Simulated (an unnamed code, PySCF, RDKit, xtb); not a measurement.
**CH5NO2W: ranking a sample of isomers**

A sample of isomers of CH5NO2W is drawn. Aim: find which of them has the lowest free energy at 298.15 K, then its properties. The sample is small against all isomers, and the most stable one of this formula need not be in it. One structure proposed beforehand is put among the starts (marked given), to see whether the search confirms or beats it.

The funnel: GFN2-xTB relaxations, single points with a density functional, relaxations at PBE0-D4/def2-SVP, harmonic vibrations (at GFN2-xTB), and a last energy at a higher level. All values are calculated.

1 further run of the same task is left out (set aside as unsound or not needed).

### 1 Candidates

Isomers were drawn by moving bonds and hydrogen atoms under normal valences; this is a sample, not all of them. O–O, O–halogen and N–halogen bonds and N–N–N chains are not drawn. That gives 1 candidate.

| label | SMILES | spin |
| --- | --- | --- |
| c677 | [CH3][W]([NH2])(=[O])=[O] | singlet |

Candidates are built by distance geometry, with a force field where one applies, in up to four conformers (letters a to d). 6 more come from a given structure, shaken or with two atoms exchanged.

### 2 Search with GFN2-xTB

All 10 starts are relaxed the same way. One of them, c818 (given structure with two atoms exchanged), in full:

start.xyz

```xyz
10
c818
C     -1.546710    -0.302560     0.157060
N      1.769300    -0.133840     0.585600
O      0.470300    -0.320630    -2.165310
O      0.353080     0.462630    -0.675450
W      0.151770     2.136940    -0.639970
H     -2.408590     0.321270    -0.139820
H     -1.798050    -1.325040    -0.175410
H     -1.570500    -0.328340     1.262690
H      2.195090     0.438600     1.326180
H      2.384310    -0.949040     0.464440
```

Run with:

```sh
$ xtb start.xyz --gfn 2 --opt
```

Standard output, shortened:

```text
* xtb version 6.7.1
[...]
          :  # basis functions                  31          :
[...]
          :  # electrons                        32          :
[...]
          :  Hamiltonian                  GFN2-xTB          :
[...]
          :  net charge                          0          :
          :  unpaired electrons                  0          :
[...]
   *** convergence criteria satisfied after 152 iterations ***
[...]
   *** GEOMETRY OPTIMIZATION CONVERGED AFTER 45 ITERATIONS ***
[...]
   *** convergence criteria satisfied after 3 iterations ***
[...]
         ::                     SUMMARY                     ::
         :::::::::::::::::::::::::::::::::::::::::::::::::::::
         :: total energy             -18.090128040867 Eh    ::
         :: gradient norm              0.000935338990 Eh/a0 ::
         :: HOMO-LUMO gap              0.088291034395 eV    ::
         ::.................................................::
         :: SCC energy               -18.193668914983 Eh    ::
         :: -> isotropic ES            0.042568272310 Eh    ::
         :: -> anisotropic ES         -0.005522745599 Eh    ::
         :: -> anisotropic XC         -0.004011511636 Eh    ::
         :: -> dispersion             -0.005469279599 Eh    ::
         :: repulsion energy           0.103540874117 Eh    ::
         :: add. restraining           0.000000000000 Eh    ::
         :: total charge               0.000000000000 e     ::
         :::::::::::::::::::::::::::::::::::::::::::::::::::::
[...]
        16        1.6931           -0.3216560              -8.7527 (HOMO)
        17        0.3069           -0.3184114              -8.6644 (LUMO)
[...]
     #   Z          covCN         q      C6AA      α(0)
     1   6          3.691    -0.141    23.414     6.924
     2   7          2.600    -0.321    28.282     7.898
     3   8          1.792    -0.195    17.232     5.605
     4   8          1.792    -0.194    17.224     5.604
     5  74          3.459     0.171   516.078    50.104
     6   1          0.923     0.091     1.873     2.140
     7   1          0.923     0.100     1.784     2.089
     8   1          0.923     0.090     1.876     2.142
     9   1          0.861     0.199     1.109     1.649
    10   1          0.860     0.199     1.112     1.652
[...]
     #   Z sym  total        # sym  WBO       # sym  WBO       # sym  WBO
 ---------------------------------------------------------------------------
     1   6      3.974 --     5      1.145     8      0.908     6      0.908
                             7      0.900
     2   7      3.360 --     5      1.473    10      0.882     9      0.880
     3   8      2.285 --     5      1.173     4      1.051
     4   8      2.286 --     5      1.174     3      1.051
     5  74      5.336 --     2      1.473     4      1.174     3      1.173
                             1      1.145
     6   1      0.990 --     1      0.908
     7   1      0.990 --     1      0.900
     8   1      0.990 --     1      0.908
     9   1      0.959 --     2      0.880
    10   1      0.959 --     2      0.882
 ---------------------------------------------------------------------------
[...]
molecular dipole:
                 x           y           z       tot (Debye)
 q only:       -0.092      -0.026       2.173
   full:        0.339       0.049       1.990       5.134
molecular quadrupole (traceless):
[...]
          | TOTAL ENERGY              -18.090128040867 Eh   |
          | GRADIENT NORM               0.000935338990 Eh/α |
          | HOMO-LUMO GAP               0.088291034395 eV   |
           -------------------------------------------------
[...]
```

Hardware: 2 threads of Arm Neoverse V2, shared host.

### 3 What the search left

10 of the 10 relaxations converged; 6 ended on a minimum already found. 4 distinct structures remain:

| label | start | SMILES after | spin | energy (kcal/mol) |
| --- | --- | --- | --- | --- |
| c124 | altered | [NH2][WH]1([O])[CH2][O]1 ‡ | singlet | 0.0 |
| c677b | drawn | [CH3][W]([NH2])(=[O])=[O] | singlet | 30.5 |
| c542 | altered | [CH3][WH]([NH])([O])[O] ‡ | triplet | 79.3 |
| c818 | altered | [CH3][W]1([NH2])[O][O]1 ‡ | singlet | 106.8 |

‡ marks the bonded skeleton alone, with all bonds drawn single: no Lewis structure was assigned that passes a check against the bond lengths.

GFN2-xTB has no spin polarisation, so it can't rank spin states and is rough for open shells.

### 4 Single points on the low minima

A choice of the minima (the low ones first, few conformers of a pattern, up to a cap) and the lowest that fell apart get a single point at r2SCAN-D4/def2-SVP on the tight-binding geometry. The lowest singlets are also tried as triplets at the same geometry (label ending in t). The first, c677b:

input.yaml

```yaml
crystal:
  periodic: [false, false, false]
  atoms:
    - {symbol: C, position_ang: [1.173416, -0.311718, -1.447619]}
    - {symbol: "N", position_ang: [-0.227398, 2.177668, 0.291938]}
    - {symbol: O, position_ang: [-0.227189, 2.084767, -2.757717]}
    - {symbol: O, position_ang: [-1.858671, 0.158069, -1.309978]}
    - {symbol: W, position_ang: [-0.489757, 1.141029, -1.383945]}
    - {symbol: H, position_ang: [1.212407, -0.988670, -0.574777]}
    - {symbol: H, position_ang: [1.092632, -0.974817, -2.327796]}
    - {symbol: H, position_ang: [2.173764, 0.151516, -1.522425]}
    - {symbol: H, position_ang: [-0.710025, 2.014889, 1.184947]}
    - {symbol: H, position_ang: [0.211350, 3.104634, 0.370013]}
basis:
  gaussian:
    orbitals: def2-SVP
output:
  orbitals: {seedname: orbitals}
scf:
  lower_state_search: "off"
hamiltonian:
  xc: {name: r2SCAN}
  dispersion: d4
```

Run with:

```sh
$ dft run input.yaml --threads 2 --pin off --max-ram 5220MiB --events-out events.jsonl --progress --plain --runs-dir runs
```

Standard output, shortened:

```text
Warning: RAYON_NUM_THREADS=2 ignored (pool sized by the plan → 2); use --threads N
Functional definition: r2SCAN
  name "r2SCAN"
[...]
1213 factors; their error is unknown
[...]
mean field -8524.43624619 eV, -313.2672539769 hartree, gradient 7.1e-6 eV, S^2 0.000000; 0 other end points of the search recorded, 0 dependent functions left out
reference -8524.43626942 eV, -313.2672548308 hartree; 24, 24 occupied and 89, 89 virtual orbitals, 1213 factors
Total energy: -8524.48865686 eV, -313.2691800336 hartree
Checks for a lower state left out: stability, starts, cluster_reference, orbital_swaps, neighbouring_geometries, increment
```

Wall time 2.9 s (2 threads of Arm Neoverse V2, shared host); peak memory 0.14 GiB.

Relative energies in kcal/mol, each column from its lowest structure that stays in one piece:

| label | SMILES | spin | GFN2-xTB | r2SCAN-D4/def2-SVP |
| --- | --- | --- | --- | --- |
| c677b | [CH3][W]([NH2])(=[O])=[O] | singlet | 30.5 | 0.0 |
| c124 | [NH2][WH]1([O])[CH2][O]1 ‡ | singlet | 0.0 | 49.9 |
| c677bt | [CH3][W]([NH2])(=[O])=[O] | triplet | – | 101.3 |
| c542 | [CH3][WH]([NH])([O])[O] ‡ | triplet | 79.3 | 108.0 |
| c124t | [NH2][WH]1([O])[CH2][O]1 ‡ | triplet | – | 108.5 |
| c818t | [CH3][W]1([NH2])[O][O]1 ‡ | triplet | – | 135.5 |
| c818 | [CH3][W]1([NH2])[O][O]1 ‡ | singlet | 106.8 | 145.8 |

‡ marks the bonded skeleton alone, with all bonds drawn single: no Lewis structure was assigned that passes a check against the bond lengths.

### 5 Relaxing the best candidates

3 candidates are relaxed at PBE0-D4/def2-SVP (chosen among the lowest in one piece, with other spins of them). The first, c677b:

Changes to input.yaml since step 4:

```diff
@@ -4,3 +4,3 @@
     - {symbol: C, position_ang: [1.173416, -0.311718, -1.447619]}
-    - {symbol: "N", position_ang: [-0.227398, 2.177668, 0.291938]}
+    - {symbol: N, position_ang: [-0.227398, 2.177668, 0.291938]}
     - {symbol: O, position_ang: [-0.227189, 2.084767, -2.757717]}
@@ -14,10 +14,5 @@
 basis:
-  gaussian:
-    orbitals: def2-SVP
-output:
-  orbitals: {seedname: orbitals}
-scf:
-  lower_state_search: "off"
-hamiltonian:
-  xc: {name: r2SCAN}
-  dispersion: d4
+  gaussian: {orbitals: def2-SVP}
+hamiltonian: {xc: pbe0, dispersion: d4}
+scf: {lower_state_search: off}
+relax: {f_tol: 0.006}
```

Run with:

```sh
$ dft run input.yaml --threads 2 --pin off --max-ram 5220MiB --events-out events.jsonl --progress --plain --runs-dir runs
```

Standard output, shortened:

```text
Warning: RAYON_NUM_THREADS=2 ignored (pool sized by the plan → 2); use --threads N
[...]
Functional definition: PBE0
  name "PBE0"
[...]
1224 factors; integrals over basis functions are off by at most 3.0e-4 eV
[...]
mean field -8518.84868846 eV, -313.0619150178 hartree, gradient 3.0e-6 eV, S^2 0.000000; 0 other end points of the search recorded, 0 dependent functions left out
[...]
reference -8518.84873852 eV, -313.0619168575 hartree; 24, 24 occupied and 89, 89 virtual orbitals, 1224 factors
relax step   1: F+E_penalty+E_count = -8519.03219485 eV  Δ(F+E_penalty+E_count) = +0.000e0 eV  max|allowed force component| = 3.235e0 eV/Å  Δτ_max = 0.0000 Å  (18 SCF iters, accepted)
[...]
relax step   6: F+E_penalty+E_count = -8519.29072770 eV  Δ(F+E_penalty+E_count) = -7.893e-5 eV  max|allowed force component| = 1.746e-2 eV/Å  Δτ_max = 0.0060 Å  (25 SCF iters, accepted)
[...]
Atom 1 at    -0.189017     2.150016     0.284050 Å, force     0.000457     0.001136     0.001821 eV/Å
Atom 2 at    -0.257561     2.047514    -2.752453 Å, force     0.001499     0.000336     0.001636 eV/Å
Atom 3 at    -1.840007     0.167023    -1.321138 Å, force     0.001214    -0.000568     0.001655 eV/Å
Atom 4 at    -0.410154     1.103635    -1.335498 Å, force    -0.004673     0.000384    -0.004909 eV/Å
Atom 5 at     1.140854    -0.970286    -0.561359 Å, force     0.000669     0.000473    -0.000156 eV/Å
Atom 6 at     1.066466    -0.909057    -2.346585 Å, force    -0.001432     0.000930    -0.000435 eV/Å
Atom 7 at     2.139991     0.217053    -1.465826 Å, force    -0.000156    -0.000399     0.000716 eV/Å
Atom 8 at    -0.697331     1.973173     1.147984 Å, force     0.000988     0.001788    -0.001538 eV/Å
Atom 9 at     0.230703     3.076987     0.308205 Å, force    -0.001367    -0.001462     0.001096 eV/Å
Dipole moment:     0.474517     0.205018     0.794120 e Å
Checks for a lower state left out: stability, starts, cluster_reference, orbital_swaps, neighbouring_geometries, increment
```

Wall time 20 s (2 threads of Arm Neoverse V2, shared host); peak memory 0.22 GiB.

Energy change by step (eV): 0.0000, -0.1902, -0.2553, -0.2579, -0.2585, -0.2585, -0.2586.

After the run. Bond lengths: C1–W5 2.112 Å, N2–W5 1.941 Å, O3–W5 1.709 Å, O4–W5 1.709 Å, C1–H6 1.102 Å, C1–H7 1.102 Å, C1–H8 1.102 Å, N2–H9 1.018 Å, N2–H10 1.018 Å. Some angles: C1–W5–N2 108.2°, C1–W5–O3 105.1°, C1–W5–O4 105.1°, N2–W5–O3 112.6°, N2–W5–O4 112.6°, O3–W5–O4 112.6°, W5–C1–H6 110.5°, W5–C1–H7 109.8°, W5–C1–H8 110.5°, W5–N2–H9 123.9°.

### 6 After refinement

| label | spin | r2SCAN-D4/def2-SVP (kcal/mol) | PBE0-D4/def2-SVP, relaxed (kcal/mol) | time |
| --- | --- | --- | --- | --- |
| c677b | singlet | 0.0 | 0.0 | 20 s |
| c124 | singlet | 49.9 | 34.1 | 35 s |
| c677bt | triplet | 101.3 | 78.3 | 3 min |

c677b: Bond lengths: C1–W5 2.112 Å, N2–W5 1.941 Å, O3–W5 1.709 Å, O4–W5 1.709 Å, C1–H6 1.102 Å, C1–H7 1.102 Å, C1–H8 1.102 Å, N2–H9 1.018 Å, N2–H10 1.018 Å. Some angles: C1–W5–N2 108.2°, C1–W5–O3 105.1°, C1–W5–O4 105.1°, N2–W5–O3 112.6°, N2–W5–O4 112.6°, O3–W5–O4 112.6°, W5–C1–H6 110.5°, W5–C1–H7 109.8°, W5–C1–H8 110.5°, W5–N2–H9 123.9°.

c124: Bond lengths: C1–O4 1.373 Å, C1–W5 2.082 Å, N2–W5 1.941 Å, O3–W5 1.692 Å, O4–W5 1.928 Å, C1–H6 1.101 Å, W5–H7 1.695 Å, C1–H8 1.103 Å, N2–H9 1.019 Å, N2–H10 1.018 Å. Some angles: C1–O4–W5 76.2°, O4–C1–W5 64.0°, C1–W5–N2 127.0°, C1–W5–O3 113.7°, C1–W5–O4 39.8°, N2–W5–O3 118.6°, N2–W5–O4 110.8°, O3–W5–O4 109.4°, O4–C1–H6 116.1°, O4–C1–H8 116.5°.

c677bt: Bond lengths: C1–W5 2.254 Å, N2–W5 2.101 Å, O3–W5 1.722 Å, O4–W5 1.722 Å, C1–H6 1.097 Å, C1–H7 1.104 Å, C1–H8 1.104 Å, N2–H9 1.020 Å, N2–H10 1.020 Å. Some angles: C1–W5–N2 69.1°, C1–W5–O3 116.1°, C1–W5–O4 116.2°, N2–W5–O3 113.8°, N2–W5–O4 113.8°, O3–W5–O4 118.2°, W5–C1–H6 129.8°, W5–C1–H7 96.9°, W5–C1–H8 96.9°, W5–N2–H9 123.3°.

### 7 Harmonic analysis of the finalists

The lowest few in one piece go on as finalists. In this search the thermal terms come from GFN2-xTB at its own nearest minimum. The first, c677b:

start.xyz

```xyz
10
c677b
C      1.166583    -0.298692    -1.434738
N     -0.189017     2.150016     0.284050
O     -0.257561     2.047514    -2.752453
O     -1.840007     0.167023    -1.321138
W     -0.410154     1.103635    -1.335498
H      1.140854    -0.970286    -0.561359
H      1.066466    -0.909057    -2.346585
H      2.139991     0.217053    -1.465826
H     -0.697331     1.973173     1.147984
H      0.230703     3.076987     0.308205
```

Run with:

```sh
$ xtb start.xyz --gfn 2 --ohess tight
```

Standard output, shortened:

```text
* xtb version 6.7.1
[...]
          :  # basis functions                  31          :
[...]
          :  # electrons                        32          :
[...]
          :  Hamiltonian                  GFN2-xTB          :
[...]
          :  net charge                          0          :
          :  unpaired electrons                  0          :
[...]
   *** convergence criteria satisfied after 24 iterations ***
[...]
   *** GEOMETRY OPTIMIZATION CONVERGED AFTER 7 ITERATIONS ***
[...]
   *** convergence criteria satisfied after 4 iterations ***
[...]
         ::                     SUMMARY                     ::
         :::::::::::::::::::::::::::::::::::::::::::::::::::::
         :: total energy             -18.211857929159 Eh    ::
         :: gradient norm              0.000155521917 Eh/a0 ::
         :: HOMO-LUMO gap              3.731760437307 eV    ::
         ::.................................................::
         :: SCC energy               -18.342193680017 Eh    ::
         :: -> isotropic ES            0.010157097566 Eh    ::
         :: -> anisotropic ES          0.005363782415 Eh    ::
         :: -> anisotropic XC          0.002679165606 Eh    ::
         :: -> dispersion             -0.005867384570 Eh    ::
         :: repulsion energy           0.130335750858 Eh    ::
         :: add. restraining           0.000000000000 Eh    ::
         :: total charge               0.000000000000 e     ::
         :::::::::::::::::::::::::::::::::::::::::::::::::::::
[...]
        16        2.0000           -0.3967818             -10.7970 (HOMO)
        17                         -0.2596418              -7.0652 (LUMO)
[...]
molecular dipole:
                 x           y           z       tot (Debye)
 q only:        1.330       0.105       1.608
   full:        1.326       0.366       1.947       6.060
molecular quadrupole (traceless):
[...]
          | TOTAL ENERGY              -18.211857929147 Eh   |
          | TOTAL ENTHALPY            -18.141161678872 Eh   |
          | TOTAL FREE ENERGY         -18.184158111278 Eh   |
          | GRADIENT NORM               0.000155697198 Eh/α |
[...]
```

Hardware: 2 threads of Arm Neoverse V2, shared host.

### 8 Thermal terms of the finalists

As xtb prints them, at 298.15 K, with its own treatment of low modes:

| label | SMILES | spin | lowest mode (cm⁻¹) | zero-point (kcal/mol) | G − E (kcal/mol) |
| --- | --- | --- | --- | --- | --- |
| c677b | [CH3][W]([NH2])(=[O])=[O] | singlet | 53 | 38.5 | 17.4 |
| c124 | [NH2][WH]1([O])[CH2][O]1 ‡ | singlet | 92 | 37.3 | 17.1 |
| c677bt | [CH3][W]([NH2])(=[O])=[O] | triplet | 50i | 37.5 | 16.2 |

‡ marks the bonded skeleton alone, with all bonds drawn single: no Lewis structure was assigned that passes a check against the bond lengths.

c677bt keeps an imaginary mode, so the thermal terms were not taken at a true minimum.

### 9 Last filter: a higher level

Single points at CCSD(T)/def2-SVP + MP2/def2-TZVPP - MP2/def2-SVP on the refined geometries decide the order.

c677b, CCSD(T)/def2-SVP:

input.yaml

```yaml
crystal:
  periodic: [false, false, false]
  atoms:
    - {symbol: C, position_ang: [1.166583, -0.298692, -1.434738]}
    - {symbol: "N", position_ang: [-0.189017, 2.150016, 0.284050]}
    - {symbol: O, position_ang: [-0.257561, 2.047514, -2.752453]}
    - {symbol: O, position_ang: [-1.840007, 0.167023, -1.321138]}
    - {symbol: W, position_ang: [-0.410154, 1.103635, -1.335498]}
    - {symbol: H, position_ang: [1.140854, -0.970286, -0.561359]}
    - {symbol: H, position_ang: [1.066466, -0.909057, -2.346585]}
    - {symbol: H, position_ang: [2.139991, 0.217053, -1.465826]}
    - {symbol: H, position_ang: [-0.697331, 1.973173, 1.147984]}
    - {symbol: H, position_ang: [0.230703, 3.076987, 0.308205]}
basis:
  gaussian:
    orbitals: def2-SVP
correlation:
  method: ccsd_t
  frozen_orbitals: {"N": 1, C: 1, O: 1, W: 0, H: 0}
```

Run with:

```sh
$ dft run input.yaml --threads 2 --pin off --max-ram 5220MiB --events-out events.jsonl --progress --plain --runs-dir runs
```

Standard output, shortened:

```text
Warning: RAYON_NUM_THREADS=2 ignored (pool sized by the plan → 2); use --threads N
Functional definition: HF
  name "HF"
[...]
1122 factors; integrals over basis functions are off by at most 9.4e-4 eV
[...]
mean field -8468.65603332 eV, -311.2173689632 hartree, gradient 2.6e-6 eV, S^2 0.000000; 0 other end points of the search recorded, 0 dependent functions left out
4 core orbitals not correlated: weight in the atoms' cores, before any rotation towards them, 1.000 or more for the frozen orbitals, at most 0.000 for the correlated occupied ones
reference -8468.65603332 eV, -311.2173689632 hartree; 20, 20 occupied and 89, 89 virtual orbitals, 1122 factors
second order -29.84060361 eV of doubles, -0.00000000 eV of singles
cycle   1  -26.89875857 eV  change     2.9e0 eV  update   2.8e-1
[...]
cycle  10  -28.83107360 eV  change   -4.9e-5 eV  update   3.6e-5
perturbative correction -1.39290094 eV, -0.0511881653 hartree
Total energy: -8498.88000785 eV, -312.3280795408 hartree
```

It took 27 s on 2 threads of Arm Neoverse V2, shared host; peak memory 0.71 GiB.

### 10 c677b at MP2/def2-TZVPP

Changes to input.yaml since step 9:

```diff
@@ -15,5 +15,6 @@
   gaussian:
-    orbitals: def2-SVP
+    orbitals: def2-TZVPP
+total_charge: 0
 correlation:
-  method: ccsd_t
+  method: mp2
   frozen_orbitals: {"N": 1, C: 1, O: 1, W: 0, H: 0}
```

Run with:

```sh
$ dft run input.yaml --threads 2 --pin off --max-ram 5220MiB --events-out events.jsonl --progress --plain --runs-dir runs
```

Standard output:

```text
Warning: RAYON_NUM_THREADS=2 ignored (pool sized by the plan → 2); use --threads N
[... 2 set-up lines as earlier in the session ...]
  exchange = exact_x
  correlation = 0
1558 factors; integrals over basis functions are off by at most 9.9e-4 eV
mean field evaluation 1: about -8466.0082 eV, gradient 8.0e1 eV
mean field evaluation 2: about -8466.2631 eV, gradient 8.0e1 eV
mean field evaluation 4: about -8477.6585 eV, gradient 1.1e1 eV
mean field evaluation 8: about -8477.9634 eV, gradient 1.3e0 eV
mean field evaluation 16: about -8477.9681 eV, gradient 2.9e-6 eV
mean field -8477.96812239 eV, -311.5595819248 hartree, gradient 2.8e-6 eV, S^2 0.000000; 0 other end points of the search recorded, 0 dependent functions left out
4 core orbitals not correlated: weight in the atoms' cores, before any rotation towards them, 1.000 or more for the frozen orbitals, at most 0.000 for the correlated occupied ones
reference -8477.96812239 eV, -311.5595819248 hartree; 20, 20 occupied and 226, 226 virtual orbitals, 1558 factors
second order -37.94188208 eV of doubles, -0.00000000 eV of singles
Total energy: -8515.91000448 eV, -312.9539203735 hartree
```

Wall time 7.2 s (2 threads of Arm Neoverse V2, shared host); peak memory 0.62 GiB.

[end of part 1 of 2]
